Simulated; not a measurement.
# Sr2Hg: what a guessed cell relaxes into, part 2 of 2

Where does this trial cell of Sr2Hg go when cell and atoms are let free?

DFT PBE, scalar-relativistic, plane waves, PAW. Earlier steps stand in the parts before.

### Step 4. Final relaxation

The end of the coarse run is made exact in the group found at a tolerance of 0.06 Å and reduced to its primitive cell.

input.yaml reads:

```yaml
crystal:
  lattice:
    - [0.0, 3.9868169461, 3.9868169461]
    - [3.9868169461, 0.0, 3.9868169461]
    - [3.9868169461, 3.9868169461, 0.0]
  atoms:
    - { symbol: Sr, position: [0.25, 0.25, 0.25] }
    - { symbol: Sr, position: [0.75, 0.75, 0.75] }
    - { symbol: Hg, position: [0.0, 0.0, 0.0] }
basis:
  ecutwfc: 420
kpoints:
  mp_grid: { grid: [10, 10, 10] }
hamiltonian:
  xc: pbe
scf:
  occupations: { method: gaussian, width: 0.1 }
output:
  forces: true
  stress: true
  eigenvalues: true
  write_density: true
  write_potential: true
  elf: true
  volumetric_format: npy
relax:
  adjacent_minimum: "off"
  f_tol: 0.01
  max_steps: 80
  cell: { stress_tol: 0.05 }
```

Run with:

```
$ dft run input.yaml --threads 1 --pin off --max-ram 2048MiB --backend cpu --events-out ev --progress --plain --runs-dir out
```

Log (excerpt; [...] marks lines left out):

```text
Warning: RAYON_NUM_THREADS=1 ignored (pool sized by the plan → 1); use --threads N
[...]
Pseudopotentials: kind: paw
Pseudopotential: Sr, paw, valence charge 10, recommended cutoff 420 eV (normal), Sr.paw
Pseudopotential: Hg, paw, valence charge 20, recommended cutoff 420 eV (normal), Hg.paw
Functional definition: PBE
[...]
Crystal: 3 atoms, lattice volume = 126.739 Å³
Basis set: ecut = 420 eV, 2445 PW (Γ), exchange–correlation on 80×80×80 points (8 copies of the dense FFT grid, shifted against one another)
Bands: 24, of which v1, the nominal top of the filled ones, is band 20 counted from 1 (19 counted from 0)
Symmetry: 48 space group operations
Space group: Fm-3m (ITA 225), of the structure as read, at distance tolerance 5.0e-5 Å
k-points: 47 of 1000
[...]
SCF iter   1: F=—  HF=-20902.736558 eV  |F-HF|=—  |Δ(HF+E_count)|=         —  Δρ=1.18e-3  dr2=5.43e-3  ethr=1.77e-3  ⟨swp⟩=8.1  Hψ=5943  notcnv=0
[...]
  atom   1  Sr     0.00000000     0.00000000    -0.00000000
  atom   2  Sr     0.00000000    -0.00000000     0.00000000
  atom   3  Hg     0.00000000     0.00000000    -0.00000000
[...]
--- Stress (GPa, compression-positive) ---
       -0.012858      -0.000000      -0.000000
        0.000000      -0.012858      -0.000000
        0.000000       0.000000      -0.012858
  P = ⅓ Tr σ = -0.0129 GPa (-0.129 kbar)
--- Band table (eV; the first three rows and the last of 47) ---
[... band rows left out ...]
[...]
--- Relaxed structure (1 steps of the walk, 1 accepted, 1 SCFs on fresh bases) ---
  F+E_penalty+E_count = -20902.73983756 eV   max|allowed force component| = 2.930e-17 eV/Å   (the final SCF, on the basis selected at the relaxed cell)
  cell:  # Å, volume = 126.7386 Å³
    - [0.0, 3.9868169461, 3.9868169461]
    - [3.9868169461, 0.0, 3.9868169461]
    - [3.9868169461, 3.9868169461, 0.0]
  atoms:
    - { symbol: Sr, position: [0.25, 0.25, 0.25] }
    - { symbol: Sr, position: [0.7500000000000001, 0.7500000000000001, 0.7500000000000001] }
    - { symbol: Hg, position: [0.0, 0.0, 0.0] }
```

It took 14 s on 1 thread of Arm Neoverse V2, shared host; peak memory 0.44 GiB.

Relaxation path:

```
step  E - E(step 1) (eV/cell)  largest force component (eV/Å)  pressure (GPa)  volume (Å³)
   1                   0.0000                          0.0000           -0.01       126.74
   2                   0.0000                          0.0000           -0.01       126.74
```

Step 1 is the start. Step 2 repeats the geometry before it on a plane-wave basis chosen anew for that cell, so its energy need not be comparable with the rows above.

Lengths and angles in the start's conventional setting:

|  | before | after | change |
| --- | --- | --- | --- |
| a (Å) | 7.974 | 7.974 | 0.0 % |
| b (Å) | 7.974 | 7.974 | 0.0 % |
| c (Å) | 7.974 | 7.974 | 0.0 % |
| volume (Å³/atom) | 42.25 | 42.25 | 0.0 % |
| shortest distance (Å) | 3.453 | 3.453 | 0.0 % |
| space group (0.01 Å) | Fm-3m | Fm-3m | same |

Forces and stress were held to the start's 48 operations: a distortion of lower symmetry was not tested.

The maps below are laid out on this run's own conventional cell (a, b, c = 7.974, 7.974, 7.974 Å).

Density in a lattice plane of the grid's cell (edges 7.97 and 7.97 Å, at 0.250 of the third edge), which holds Sr.

Values in e/Å³, 12 rows by 12 columns:
```
0.05 0.05 0.08 0.13 0.08 0.05 0.05 0.05 0.08 0.13 0.08 0.05
0.05 0.08 0.73 1.98 0.73 0.08 0.05 0.08 0.73 1.98 0.73 0.08
0.04 0.13 1.98 1.61 1.98 0.13 0.04 0.13 1.98 1.61 1.98 0.13
0.05 0.08 0.73 1.98 0.73 0.08 0.05 0.08 0.73 1.98 0.73 0.08
0.05 0.05 0.08 0.13 0.08 0.05 0.05 0.05 0.08 0.13 0.08 0.05
0.06 0.05 0.05 0.04 0.05 0.05 0.06 0.05 0.05 0.04 0.05 0.05
0.05 0.05 0.08 0.13 0.08 0.05 0.05 0.05 0.08 0.13 0.08 0.05
0.05 0.08 0.73 1.98 0.73 0.08 0.05 0.08 0.73 1.98 0.73 0.08
0.04 0.13 1.98 1.61 1.98 0.13 0.04 0.13 1.98 1.61 1.98 0.13
0.05 0.08 0.73 1.98 0.73 0.08 0.05 0.08 0.73 1.98 0.73 0.08
0.05 0.05 0.08 0.13 0.08 0.05 0.05 0.05 0.08 0.13 0.08 0.05
0.06 0.05 0.05 0.04 0.05 0.05 0.06 0.05 0.05 0.04 0.05 0.05
```
Columns run along the first of these edges and rows up along the second, over one cell in 12 and 12 even steps from the bottom left corner. Atoms in the plane (fractional): Sr at (0.25, 0.25), Sr at (0.75, 0.75), Sr at (0.25, 0.75), Sr at (0.75, 0.25).

ELF in the same plane.

Ten even steps from ' ' (0.04) to '@' (0.86):
```
====--..          ..--======--..          ..--==
----..    ::--::    ..------..    ::--::    ..--
::..  ::##@@@@@@##::  ..::..  ::##@@@@@@##::  ..
..    **@@%%**%%@@**    ..    **@@%%**%%@@**    
    ..##@@++  ++@@##..      ..##@@++  ++@@##..  
..    **@@%%**%%@@**    ..    **@@%%**%%@@**    
::..  ::##@@@@@@##::  ..::..  ::##@@@@@@##::  ..
----..    ::--::    ..------..    ::--::    ..--
====--..          ..--======--..          ..--==
======--::..  ..::--==========--::..  ..::--====
====--..          ..--======--..          ..--==
----..    ::--::    ..------..    ::--::    ..--
::..  ::##@@@@@@##::  ..::..  ::##@@@@@@##::  ..
..    **@@%%**%%@@**    ..    **@@%%**%%@@**    
    ..##@@++  ++@@##..      ..##@@++  ++@@##..  
..    **@@%%**%%@@**    ..    **@@%%**%%@@**    
::..  ::##@@@@@@##::  ..::..  ::##@@@@@@##::  ..
----..    ::--::    ..------..    ::--::    ..--
====--..          ..--======--..          ..--==
======--::..  ..::--==========--::..  ..::--====
```
Columns run along the first of these edges and rows up along the second, over one cell in 24 and 20 even steps from the bottom left corner. Atoms in the plane (fractional): Sr at (0.25, 0.25), Sr at (0.75, 0.75), Sr at (0.25, 0.75), Sr at (0.75, 0.25).

Both are smooth fields of the valence electrons: close to the nuclei they are not physical.

### Step 5. Outcome

What follows sums up all 2 parts. Changes of volume or cell count from the first structure of part 1.

| quantity | value |
| --- | --- |
| symmetry at the end (tolerance 0.05 Å) | space group Fm-3m (No. 225) |
| conventional cell | a = 7.974 Å, b = 7.974 Å, c = 7.974 Å, α = 90.00°, β = 90.00°, γ = 90.00° |
| volume | 42.25 Å³/atom |
| energy over the elements | -0.28 eV/atom |
| gap on the mesh | none (metal) |

What this shows: The space group Fm-3m (No. 225) is kept, and the volume per atom grows by 68.6 % from the first guess. It lies below the elements, which doesn't yet make it stable: competing phases were not computed in this session. No finished test with a distortion of lower symmetry is shown, so the end may be a saddle point. The runs treat Hg without spin-orbit coupling.
